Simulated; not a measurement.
# Re2Ru: what a guessed cell relaxes into, part 2 of 2

The task: take a trial cell of Re2Ru to zero force and stress.

DFT PBE, scalar-relativistic, plane waves, PAW.

## Step 4: Spin check on a coarse mesh

Input file input.yaml:

```yaml
crystal:
  lattice:
    - [0.0, 2.9545863941, 2.9545863941]
    - [2.9545863941, 0.0, 2.9545863941]
    - [2.9545863941, 2.9545863941, 0.0]
  atoms:
    - { symbol: Re, position: [0.25, 0.25, 0.25], spin: 1.0 }
    - { symbol: Re, position: [0.75, 0.75, 0.75], spin: 1.0 }
    - { symbol: Ru, position: [0.0, 0.0, 0.0], spin: 1.0 }
basis:
  ecutwfc: 420
kpoints:
  mp_grid: { grid: [6, 6, 6] }
hamiltonian:
  xc: pbe
scf:
  occupations: { method: gaussian, width: 0.1 }
  lower_state_search: "off"
output:
  forces: true
  stress: true
  eigenvalues: true
  populations: true
magnetization:
  spin_polarized: true
```

Run with:

```sh
> dft run input.yaml --threads 1 --pin off --max-ram 2048MiB --backend cpu --events-out ev --progress --plain --runs-dir out
```

The log of the run:

```text
[... 49 lines left out ...]
SCF 1 converged in 16 iterations: F = -27612.189452 eV  dr2 = 1.40e-11
SCF converged after 16 iterations
Magnetization: -0.0000 μB (23.0000 up, 23.0000 down)
Absolute magnetization: 0.0000 μB (∫|ρ↑−ρ↓|, with the PAW one-centre terms)
Spin contamination: 0.0000 ħ² per cell (⟨S²⟩ above its minimum at these occupations)
Per-site moments (μB) at R_I (Å): [(-9.91233748154317e-8, 1.0554830859236652), (-9.91233747925151e-8, 1.055483085923665), (2.1404094045792883e-7, 1.055483085923665)]
Free energy (F): -27612.189452 eV
Harris-Foulkes:  -27612.189452 eV  (|F-HF|=0.00e0)
Internal energy: -27612.172578 eV  (E = F + TS)
E sigma→0 (E₀):  -27612.181015 eV
Entropy (-TS):   -0.016874 eV (-5.625 meV/atom)
Fermi energy:    19.520993 eV
--- Per-component energies (eV) ---
  E_band       = -405.897907
  E_kinetic    = 1588.145248
  E_local      = -3694.644406  (includes V_loc(G=0)·N_el)
  E_nonlocal   = 442.845491
  E_hartree    = 1304.169058
  E_xc         = -994.427281
  E_vxc        = -842.118034  (∫ρ·V_xc dr)
  E_paw        = -20778.865730  (= ΣΔE_a)
  E_vpaw       = -508.464153  (= ΣTr[D̂ρ^β])
  E_aug_tail   = -0.000318  (compensation charges beyond the density's cutoff)
  E_ewald      = -5479.394639
  E_smearing   = -0.016874  (= −TS)
  E_closure    = 0.000000  (closes the sum)
  Σ components = -27612.189452   (vs F -27612.189452, Δ=0.00e0)
--- Forces (eV/Å), atoms counted from 1 ---
  atom   1  Re     0.00000000    -0.00000000    -0.00000000
  atom   2  Re     0.00000000     0.00000000    -0.00000000
  atom   3  Ru    -0.00000000    -0.00000000    -0.00000000
  max |Σ_I F_I| component: 2.89e-17 eV/Å
--- Stress (GPa, compression-positive) ---
       -0.025160       0.000000       0.000000
        0.000000      -0.025160       0.000000
        0.000000      -0.000000      -0.025160
  P = ⅓ Tr σ = -0.0252 GPa (-0.252 kbar)
--- Band table (eV; the first three rows and the last of 32) ---
  k-point 0 ↑: bands = ["-60.5801", "-60.5332", "-53.8951", "-23.9968", "-23.9968", "-23.9968", "-22.5707", "-22.5707", "-22.5707", "-22.2226", "-22.2226", "-22.2226", "11.1180", "13.9653", "13.9653", "15.9905", "15.9905", "15.9905", "16.1511", "16.1511", "16.1511", "20.1934", "20.1934", "21.6214", "21.6214", "21.6214", "22.6431", "22.6431", "28.0730", "29.3229"]
  k-point 1 ↑: bands = ["-60.5767", "-60.5362", "-53.8959", "-24.0078", "-24.0078", "-23.9999", "-22.5447", "-22.5447", "-22.5175", "-22.2755", "-22.2373", "-22.2373", "11.6080", "14.2029", "14.2029", "15.3390", "15.6779", "15.6779", "16.6127", "16.6127", "16.7078", "20.0606", "20.0606", "20.6644", "21.0504", "21.0504", "22.4400", "22.4400", "26.4302", "28.5549"]
  k-point 2 ↑: bands = ["-60.5677", "-60.5444", "-53.8975", "-24.0292", "-24.0292", "-23.9977", "-22.4846", "-22.4846", "-22.4196", "-22.3809", "-22.2756", "-22.2756", "12.8819", "14.8201", "14.8201", "15.1571", "15.3985", "15.3985", "16.2542", "17.2489", "17.2489", "19.2859", "19.2859", "19.4486", "20.5061", "20.5061", "21.8284", "21.8284", "23.5832", "28.8444"]
  k-point 15 ↓: bands = ["-60.5593", "-60.5517", "-53.8993", "-24.0967", "-24.0494", "-23.9607", "-22.6172", "-22.4112", "-22.3740", "-22.3177", "-22.2795", "-22.2640", "13.7800", "14.1152", "14.2897", "15.4592", "15.6978", "16.1686", "16.8705", "16.9683", "18.0730", "18.8915", "19.3534", "20.1350", "20.5902", "20.9666", "21.4761", "21.7336", "22.7216", "23.6095"]
--- Löwdin populations: 3 sites ---
  site symbol       q [e]    m [muB]
     0     Re     14.8185    -0.0000
     1     Re     14.8185    -0.0000
     2     Ru     15.9807     0.0000
  spilling = 0.008313 (of n_electrons = 46.000000)
```

It took 5.4 s on 1 thread of Arm Neoverse V1, shared host; peak memory 0.32 GiB.

Per atom:

```tsv
atom	Löwdin electrons
Re1	14.82
Re2	14.82
Ru3	15.98
```

The Löwdin counts miss 0.38 of the 46 electrons, which the atomic orbitals do not span, so they are no charges.

The same cell is solved with trial moments on Re and Ru. The largest site moment that stays is 0.00 μB and the cell's total 0.00 μB. The workflow keeps spin only above 0.25 μB on a site, so the next run goes without spin.

## Step 5: Final relaxation

The end of the coarse run is made exact in the group found at a tolerance of 0.06 Å and reduced to its primitive cell.

Input file input.yaml:

```yaml
crystal:
  lattice:
    - [0.0, 2.9545863941, 2.9545863941]
    - [2.9545863941, 0.0, 2.9545863941]
    - [2.9545863941, 2.9545863941, 0.0]
  atoms:
    - { symbol: Re, position: [0.25, 0.25, 0.25] }
    - { symbol: Re, position: [0.75, 0.75, 0.75] }
    - { symbol: Ru, position: [0.0, 0.0, 0.0] }
basis:
  ecutwfc: 420
kpoints:
  mp_grid: { grid: [14, 14, 14] }
hamiltonian:
  xc: pbe
scf:
  occupations: { method: gaussian, width: 0.1 }
output:
  forces: true
  stress: true
  eigenvalues: true
relax:
  adjacent_minimum: "off"
  f_tol: 0.01
  max_steps: 80
  cell: { stress_tol: 0.05 }
```

Run with:

```sh
> dft run input.yaml --threads 1 --pin off --max-ram 2048MiB --backend cpu --events-out ev --progress --plain --runs-dir out
```

The log of the run:

```text
Warning: RAYON_NUM_THREADS=1 ignored (pool sized by the plan → 1); use --threads N
Engine: dft, aarch64-unknown-linux-gnu
Pseudopotentials: kind: paw
Pseudopotential: Re, paw, valence charge 15, recommended cutoff 420 eV (normal), Re.paw
Pseudopotential: Ru, paw, valence charge 16, recommended cutoff 420 eV (normal), Ru.paw
Functional definition: PBE
  parameter kappa = 0.804
  parameter beta = 0.06672455060314922
  exchange = pbe_x(kappa = kappa, mu = beta*pi^2/3)
  correlation = pbe_c(beta = beta)
Crystal: 3 atoms, lattice volume = 51.585 Å³
Basis set: ecut = 420 eV, 965 PW (Γ), exchange–correlation on 60×60×60 points (8 copies of the dense FFT grid, shifted against one another)
Bands: 28, of which v1, the nominal top of the filled ones, is band 23 counted from 1 (22 counted from 0)
Symmetry: 48 space group operations
Space group: Fm-3m (ITA 225), of the structure as read, at distance tolerance 3.7e-5 Å
k-points: 104 of 2744
Non-local potential: Re, projectors of the file, l = 0: 3, l = 1: 2, l = 2: 2, l = 3: 1
Non-local potential: Ru, projectors of the file, l = 0: 3, l = 1: 2, l = 2: 2, l = 3: 1
PAW form: soft (Blöchl's): semilocal exchange-correlation on the pseudo side does not see the compensation charge
PAW one-centre angular grid: Re, 590 points (default); XC on 64 Gauss nodes
PAW one-centre angular grid: Ru, 590 points (default); XC on 64 Gauss nodes
Initial density: superposition of atomic densities (neutral atoms: chi_scale 0, normalization atom), corrected by the library's trained network
Initial wavefunctions: pseudopotential atomic-orbital guess
Functional: x = pbe(κ = 0.804, μ = 0.2195149727645171), c = pbe(β = 0.06672455060314922)
SCF iter   1: F=—  HF=-27612.202912 eV  |F-HF|=—  |Δ(HF+E_count)|=         —  Δρ=4.93e-3  dr2=7.15e-3  ethr=1.77e-3  ⟨swp⟩=5.5  Hψ=10518  notcnv=0
preconditioner: auto → Kerker (q_TF=auto, 2.677 Å⁻¹)  [metal: Δε(μ)=0.006 eV  Ē_g=4.709 eV  σ=0.100 eV  W_gap=0.03  n_scr=14 (ndim 8)  ℏωp=24.2 eV  f_vac=0.005  D(μ)=3.03/eV (n_scr^D=26)]
SCF iter   2: F=—  HF=-27612.203423 eV  |F-HF|=—  |Δ(HF+E_count)|=   5.11e-4  Δρ=3.02e-3  dr2=3.60e-3  ethr=1.55e-5  ⟨swp⟩=2.0  Hψ=5417  notcnv=0
SCF iter   3: F=—  HF=-27612.202851 eV  |F-HF|=—  |Δ(HF+E_count)|=   5.72e-4  Δρ=6.49e-4  dr2=2.52e-4  ethr=7.82e-6  ⟨swp⟩=2.0  Hψ=3670  notcnv=0
SCF iter   4: F=—  HF=-27612.202848 eV  |F-HF|=—  |Δ(HF+E_count)|=   3.62e-6  Δρ=2.45e-4  dr2=4.69e-5  ethr=5.47e-7  ⟨swp⟩=1.8  Hψ=3461  notcnv=0
SCF iter   5: F=—  HF=-27612.202859 eV  |F-HF|=—  |Δ(HF+E_count)|=   1.08e-5  Δρ=7.21e-5  dr2=2.83e-6  ethr=1.02e-7  ⟨swp⟩=2.0  Hψ=3979  notcnv=0
SCF iter   6: F=—  HF=-27612.202861 eV  |F-HF|=—  |Δ(HF+E_count)|=   2.64e-6  Δρ=1.74e-5  dr2=1.28e-7  ethr=6.16e-9  ⟨swp⟩=2.0  Hψ=4110  notcnv=0
SCF iter   7: F=-27612.202861 eV  HF=-27612.202861 eV  |F-HF|=2.55e-10  |Δ(HF+E_count)|=   1.29e-7  Δρ=3.44e-6  dr2=7.08e-9  ethr=2.17e-10  ⟨swp⟩=5.4  Hψ=11192  notcnv=0
SCF 1 converged in 7 iterations: F = -27612.202861 eV  dr2 = 7.08e-9
relax step   1: F+E_penalty+E_count = -27612.20286143 eV  Δ(F+E_penalty+E_count) = +0.000e0 eV  max|allowed force component| = 5.493e-18 eV/Å  Δτ_max = 0.0000 Å  P = -0.260 GPa  Ω = 51.585 Å³  (7 SCF iters, dr2 threshold 1.00e-7 eV, accepted)
Crystal: 3 atoms, lattice volume = 51.456 Å³
Initial density: handed on by an earlier stage of this run
Initial wavefunctions: those handed on with the density
iter 1 solved again at ethr=3.84e-7 eV; its pass at ethr=3.10e-3 eV (dr2=1.77e-4 eV) is discarded
SCF iter   1: F=—  HF=-27612.202914 eV  |F-HF|=—  |Δ(HF+E_count)|=         —  Δρ=4.43e-4  dr2=1.79e-4  ethr=3.84e-7  ⟨swp⟩=2.0  Hψ=12723  notcnv=0
preconditioner: auto → Kerker (q_TF=auto, 2.678 Å⁻¹)  [metal: Δε(μ)=0.002 eV  Ē_g=4.720 eV  σ=0.100 eV  W_gap=0.01  n_scr=14 (ndim 8)  ℏωp=24.3 eV  f_vac=0.005  D(μ)=3.06/eV (n_scr^D=26)]
SCF iter   2: F=—  HF=-27612.202902 eV  |F-HF|=—  |Δ(HF+E_count)|=   1.19e-5  Δρ=2.10e-4  dr2=4.11e-5  ethr=3.84e-7  ⟨swp⟩=1.0  Hψ=2912  notcnv=0
SCF iter   3: F=—  HF=-27612.202897 eV  |F-HF|=—  |Δ(HF+E_count)|=   4.28e-6  Δρ=3.30e-5  dr2=5.25e-7  ethr=8.93e-8  ⟨swp⟩=1.7  Hψ=2991  notcnv=0
iter 4 did not close the SCF: its close was put off for the readings that it lacked (scf_convergence_deferred on its scf_iter line)
SCF iter   4: F=-27612.202897 eV  HF=-27612.202897 eV  |F-HF|=4.13e-9  |Δ(HF+E_count)|=   1.78e-8  Δρ=7.98e-6  dr2=5.08e-8  ethr=1.14e-9  ⟨swp⟩=2.6  Hψ=5080  notcnv=0
iter 5 did not close the SCF: its close was put off for the readings that it lacked (scf_convergence_deferred on its scf_iter line)
SCF iter   5: F=-27612.202897 eV  HF=-27612.202897 eV  |F-HF|=1.07e-9  |Δ(HF+E_count)|=   8.45e-9  Δρ=2.67e-6  dr2=5.79e-9  ethr=1.10e-10  ⟨swp⟩=2.1  Hψ=4070  notcnv=0
SCF iter   6: F=-27612.202897 eV  HF=-27612.202897 eV  |F-HF|=7.28e-11  |Δ(HF+E_count)|=  8.26e-10  Δρ=7.19e-7  dr2=3.33e-10  ethr=1.26e-11  ⟨swp⟩=1.8  Hψ=8263  notcnv=0
SCF 2 converged in 6 iterations: F = -27612.202897 eV  dr2 = 3.33e-10
relax step   2: F+E_penalty+E_count = -27612.20289740 eV  Δ(F+E_penalty+E_count) = -3.597e-5 eV  max|allowed force component| = 3.547e-17 eV/Å  Δτ_max = 0.0000 Å  P = +0.403 GPa  Ω = 51.456 Å³  energy of the carried Pulay correction = +9.238e-5 eV  (6 SCF iters, dr2 threshold 1.69e-7 eV, rejected (line search))
Crystal: 3 atoms, lattice volume = 51.534 Å³
iter 1 solved again at ethr=1.40e-7 eV; its pass at ethr=3.10e-3 eV (dr2=6.43e-5 eV) is discarded
SCF iter   1: F=—  HF=-27612.202945 eV  |F-HF|=—  |Δ(HF+E_count)|=         —  Δρ=2.68e-4  dr2=6.56e-5  ethr=1.40e-7  ⟨swp⟩=2.0  Hψ=12718  notcnv=0
preconditioner: auto → Kerker (q_TF=auto, 2.677 Å⁻¹)  [metal: Δε(μ)=0.004 eV  Ē_g=4.712 eV  σ=0.100 eV  W_gap=0.02  n_scr=14 (ndim 8)  ℏωp=24.3 eV  f_vac=0.005  D(μ)=3.05/eV (n_scr^D=26)]
SCF iter   2: F=—  HF=-27612.202941 eV  |F-HF|=—  |Δ(HF+E_count)|=   3.83e-6  Δρ=1.27e-4  dr2=1.51e-5  ethr=1.40e-7  ⟨swp⟩=1.0  Hψ=2912  notcnv=0
SCF iter   3: F=—  HF=-27612.202940 eV  |F-HF|=—  |Δ(HF+E_count)|=   1.16e-6  Δρ=1.99e-5  dr2=1.90e-7  ethr=3.27e-8  ⟨swp⟩=1.7  Hψ=2992  notcnv=0
SCF iter   4: F=—  HF=-27612.202939 eV  |F-HF|=—  |Δ(HF+E_count)|=   1.13e-6  Δρ=4.76e-6  dr2=1.81e-8  ethr=4.14e-10  ⟨swp⟩=2.5  Hψ=5039  notcnv=0
SCF iter   5: F=—  HF=-27612.202939 eV  |F-HF|=—  |Δ(HF+E_count)|=   2.65e-9  Δρ=1.59e-6  dr2=2.07e-9  ethr=3.94e-11  ⟨swp⟩=2.1  Hψ=4079  notcnv=0
SCF iter   6: F=—  HF=-27612.202939 eV  |F-HF|=—  |Δ(HF+E_count)|=  3.38e-10  Δρ=4.39e-7  dr2=1.26e-10  ethr=4.50e-12  ⟨swp⟩=2.0  Hψ=4418  notcnv=0
SCF iter   7: F=-27612.202939 eV  HF=-27612.202939 eV  |F-HF|=0.00e0  |Δ(HF+E_count)|=  6.18e-11  Δρ=1.01e-7  dr2=5.64e-12  ethr=1.00e-12  ⟨swp⟩=6.1  Hψ=12771  notcnv=0
SCF 3 converged in 7 iterations: F = -27612.202939 eV  dr2 = 5.64e-12
relax step   3: F+E_penalty+E_count = -27612.20293892 eV  Δ(F+E_penalty+E_count) = -7.749e-5 eV  max|allowed force component| = 3.701e-17 eV/Å  Δτ_max = 0.0000 Å  P = -0.001 GPa  Ω = 51.534 Å³  energy of the carried Pulay correction = +3.630e-5 eV  (7 SCF iters, accepted)
Initial wavefunctions: pseudopotential atomic-orbital guess (no wavefunctions were taken with the density)
iter 1 solved again at ethr=8.71e-8 eV; its pass at ethr=3.10e-3 eV (dr2=4.01e-5 eV) is discarded
SCF iter   1: F=—  HF=-27612.202908 eV  |F-HF|=—  |Δ(HF+E_count)|=         —  Δρ=3.48e-6  dr2=1.04e-9  ethr=8.71e-8  ⟨swp⟩=3.8  Hψ=19346  notcnv=0
eigensolver tolerance schedule: the retry pair's looser diagonalisation over-reported the residual by 38545.22 of it (diagonalisation noise at an unbounded share of the residual, at the tolerance the schedule requests for it); recorded, not acted on — ethr = c·dr2/N_el stays at c = 1.0e-1
preconditioner: auto → Kerker (q_TF=auto, 2.677 Å⁻¹)  [metal: Δε(μ)=0.003 eV  Ē_g=4.711 eV  σ=0.100 eV  W_gap=0.02  n_scr=14 (ndim 8)  ℏωp=24.3 eV  f_vac=0.005  D(μ)=3.05/eV (n_scr^D=26)]
SCF iter   2: F=—  HF=-27612.202907 eV  |F-HF|=—  |Δ(HF+E_count)|=   7.59e-7  Δρ=1.60e-6  dr2=2.33e-10  ethr=2.26e-12  ⟨swp⟩=3.8  Hψ=7876  notcnv=0
iter 3 did not close the SCF: its close was put off for the readings that it lacked (scf_convergence_deferred on its scf_iter line)
SCF iter   3: F=-27612.202907 eV  HF=-27612.202907 eV  |F-HF|=3.64e-12  |Δ(HF+E_count)|=  3.27e-11  Δρ=4.84e-7  dr2=2.22e-11  ethr=1.00e-12  ⟨swp⟩=2.0  Hψ=5290  notcnv=0
iter 4 did not close the SCF: its close was put off for the readings that it lacked (scf_convergence_deferred on its scf_iter line)
SCF iter   4: F=-27612.202907 eV  HF=-27612.202907 eV  |F-HF|=7.28e-12  |Δ(HF+E_count)|=  7.28e-12  Δρ=7.48e-8  dr2=1.66e-12  ethr=1.00e-12  ⟨swp⟩=1.0  Hψ=2912  notcnv=0
iter 5 did not close the SCF: its close was put off for the readings that it lacked (scf_convergence_deferred on its scf_iter line)
SCF iter   5: F=-27612.202907 eV  HF=-27612.202907 eV  |F-HF|=3.64e-12  |Δ(HF+E_count)|=  3.64e-12  Δρ=1.81e-8  dr2=1.94e-13  ethr=1.00e-12  ⟨swp⟩=1.0  Hψ=2912  notcnv=0
iter 6 did not close the SCF: its close was put off for the readings that it lacked (scf_convergence_deferred on its scf_iter line)
SCF iter   6: F=-27612.202907 eV  HF=-27612.202907 eV  |F-HF|=1.82e-11  |Δ(HF+E_count)|=    0.00e0  Δρ=1.19e-8  dr2=7.58e-14  ethr=1.00e-12  ⟨swp⟩=1.0  Hψ=2912  notcnv=0
SCF iter   7: F=-27612.202907 eV  HF=-27612.202907 eV  |F-HF|=7.28e-12  |Δ(HF+E_count)|=  1.46e-11  Δρ=3.46e-9  dr2=5.15e-15  ethr=1.00e-12  ⟨swp⟩=3.2  Hψ=9557  notcnv=0
SCF 4 converged in 7 iterations: F = -27612.202907 eV  dr2 = 5.15e-15
relax step   4: F+E_penalty+E_count = -27612.20290721 eV  Δ(F+E_penalty+E_count) = +3.171e-5 eV  max|allowed force component| = 5.011e-17 eV/Å  Δτ_max = 0.0000 Å  P = -0.001 GPa  Ω = 51.534 Å³  stress off target by 5.25e-4 GPa  SCF on the basis re-selected at this cell (its energy is not comparable with the rows above)  (7 SCF iters)
basis re-selected at this cell: Δ(F+E_penalty+E_count) = +3.171e-5 eV, ΔP = +0.000 GPa vs the last step (what re-selecting the basis moved, of the pressure what is left beyond the Pulay correction that the steps carried, after the strain that the cell walked since its last selection, with what the two solves' SCF thresholds leave and, on support functions, any second-order correction that the steps lacked; it is no measure of the basis error at this ecutwfc). This SCF's stress stands 5.25e-4 GPa from its target on what of the cell is left free (relax.cell.stress_tol is 5.00e-2 GPa) and its largest allowed force component is 5.01e-17 eV/Å (relax.f_tol is 1.00e-2 eV/Å): within both
SCF converged after 7 iterations
Free energy (F): -27612.202907 eV
Harris-Foulkes:  -27612.202907 eV  (|F-HF|=7.28e-12)
Internal energy: -27612.187651 eV  (E = F + TS)
E sigma→0 (E₀):  -27612.195279 eV
Entropy (-TS):   -0.015256 eV (-5.085 meV/atom)
Fermi energy:    19.599667 eV
--- Per-component energies (eV) ---
  E_band       = -404.885702
  E_kinetic    = 1588.320400
  E_local      = -3692.292234  (includes V_loc(G=0)·N_el)
  E_nonlocal   = 442.895547
  E_hartree    = 1303.430957
  E_xc         = -994.464464
  E_vxc        = -842.170669  (∫ρ·V_xc dr)
  E_paw        = -20778.893921  (= ΣΔE_a)
  E_vpaw       = -508.500341  (= ΣTr[D̂ρ^β])
  E_aug_tail   = -0.000318  (compensation charges beyond the density's cutoff)
  E_ewald      = -5481.183618
  E_smearing   = -0.015256  (= −TS)
  E_closure    = 0.000000  (closes the sum)
  Σ components = -27612.202907   (vs F -27612.202907, Δ=0.00e0)
--- Forces (eV/Å), atoms counted from 1 ---
  atom   1  Re    -0.00000000    -0.00000000     0.00000000
  atom   2  Re     0.00000000     0.00000000    -0.00000000
  atom   3  Ru    -0.00000000     0.00000000     0.00000000
  max |Σ_I F_I| component: 9.25e-18 eV/Å
--- Stress (GPa, compression-positive) ---
       -0.000525       0.000000       0.000000
        0.000000      -0.000525       0.000000
        0.000000       0.000000      -0.000525
  P = ⅓ Tr σ = -0.0005 GPa (-0.005 kbar)
--- Band table (eV; the first three rows and the last of 104) ---
  k-point 0: bands = ["-60.5510", "-60.5038", "-53.8767", "-23.9791", "-23.9791", "-23.9791", "-22.5431", "-22.5431", "-22.5431", "-22.1940", "-22.1940", "-22.1940", "11.1357", "13.9811", "13.9811", "16.0070", "16.0070", "16.0070", "16.1719", "16.1719", "16.1719", "20.2168", "20.2168", "21.6504", "21.6504", "21.6504", "22.6753", "22.6753"]
  k-point 1: bands = ["-60.5503", "-60.5044", "-53.8768", "-23.9813", "-23.9813", "-23.9800", "-22.5381", "-22.5381", "-22.5325", "-22.2044", "-22.1968", "-22.1968", "11.2281", "14.0256", "14.0256", "15.7308", "15.8935", "15.8935", "16.3134", "16.3134", "16.4367", "20.1972", "20.1972", "21.4358", "21.5230", "21.5230", "22.6442", "22.6442"]
  k-point 2: bands = ["-60.5485", "-60.5060", "-53.8773", "-23.9875", "-23.9875", "-23.9818", "-22.5237", "-22.5237", "-22.5029", "-22.2339", "-22.2050", "-22.2050", "11.4990", "14.1570", "14.1570", "15.4359", "15.7430", "15.7430", "16.5465", "16.5465", "16.6812", "20.1264", "20.1264", "20.9015", "21.2034", "21.2034", "22.5304", "22.5304"]
  k-point 103: bands = ["-60.5280", "-60.5246", "-53.8810", "-24.0794", "-24.0067", "-23.9672", "-22.5861", "-22.3871", "-22.3311", "-22.3059", "-22.2471", "-22.2390", "13.8702", "14.0175", "14.5054", "15.4274", "15.5016", "16.7451", "16.8755", "17.3831", "17.6494", "18.1524", "19.4760", "20.0225", "20.8537", "20.9744", "21.2458", "21.7978"]
--- Relaxed structure (3 steps of the walk, 2 accepted, 1 SCFs on fresh bases) ---
  F+E_penalty+E_count = -27612.20290721 eV   max|allowed force component| = 5.011e-17 eV/Å   (the final SCF, on the basis selected at the relaxed cell)
  cell:  # Å, volume = 51.5341 Å³
    - [-3.3119918213821335e-34, 2.9536220600093643, 2.9536220600093643]
    - [2.9536220600093643, -2.5476860164477946e-34, 2.9536220600093643]
    - [2.9536220600093643, 2.9536220600093643, -7.643058049343385e-35]
  atoms:
    - { symbol: Re, position: [0.24999999999999997, 0.24999999999999997, 0.24999999999999997] }
    - { symbol: Re, position: [0.75, 0.75, 0.75] }
    - { symbol: Ru, position: [5.6017859192164235e-36, 8.515846271132038e-36, -2.136034529802222e-35] }
```

Run time: 30 s. Hardware: 1 thread of Arm Neoverse V1, shared host; peak memory 0.42 GiB.

Relaxation path:

| step | E - E(step 1) (eV/cell) | largest force component (eV/Å) | pressure (GPa) | volume (Å³) |
| --- | --- | --- | --- | --- |
| 1 | 0.0000 | 0.0000 | -0.26 | 51.58 |
| 2 | 0.0000 | 0.0000 | 0.40 | 51.46 |
| 3 | -0.0001 | 0.0000 | 0.00 | 51.53 |
| 4 | 0.0000 | 0.0000 | 0.00 | 51.53 |

Step 1 is the start. Step 4 repeats the geometry before it on a plane-wave basis chosen anew for that cell, so its energy need not be comparable with the rows above. Step 2 was tried and not accepted.

Lengths and angles in the start's conventional setting:

|  | before | after | change |
| --- | --- | --- | --- |
| a (Å) | 5.909 | 5.907 | 0.0 % |
| b (Å) | 5.909 | 5.907 | 0.0 % |
| c (Å) | 5.909 | 5.907 | 0.0 % |
| volume (Å³/atom) | 17.19 | 17.18 | -0.1 % |
| shortest distance (Å) | 2.559 | 2.558 | 0.0 % |
| space group (0.01 Å) | Fm-3m | Fm-3m | same |

The run keeps the 48 symmetry operations of the start, so it could not have lowered the symmetry.

## Step 6: What came out

This closing draws on all 2 parts. Changes of volume or cell count from the first structure of part 1.

| quantity | value |
| --- | --- |
| symmetry at the end (tolerance 0.05 Å) | space group Fm-3m (No. 225) |
| conventional cell | a = 5.907 Å, b = 5.907 Å, c = 5.907 Å, α = 90.00°, β = 90.00°, γ = 90.00° |
| volume | 17.18 Å³/atom |
| energy over the elements | +0.88 eV/atom |
| gap on the mesh | none (metal) |

What this shows: The space group Fm-3m (No. 225) is kept, and the volume per atom grows by 2.5 % from the first guess. The formation energy is positive, so the separate elements lie lower. No finished test with a distortion of lower symmetry is shown, so the end may be a saddle point. Spin-orbit coupling is left out for Re. Other magnetic orders were not searched.
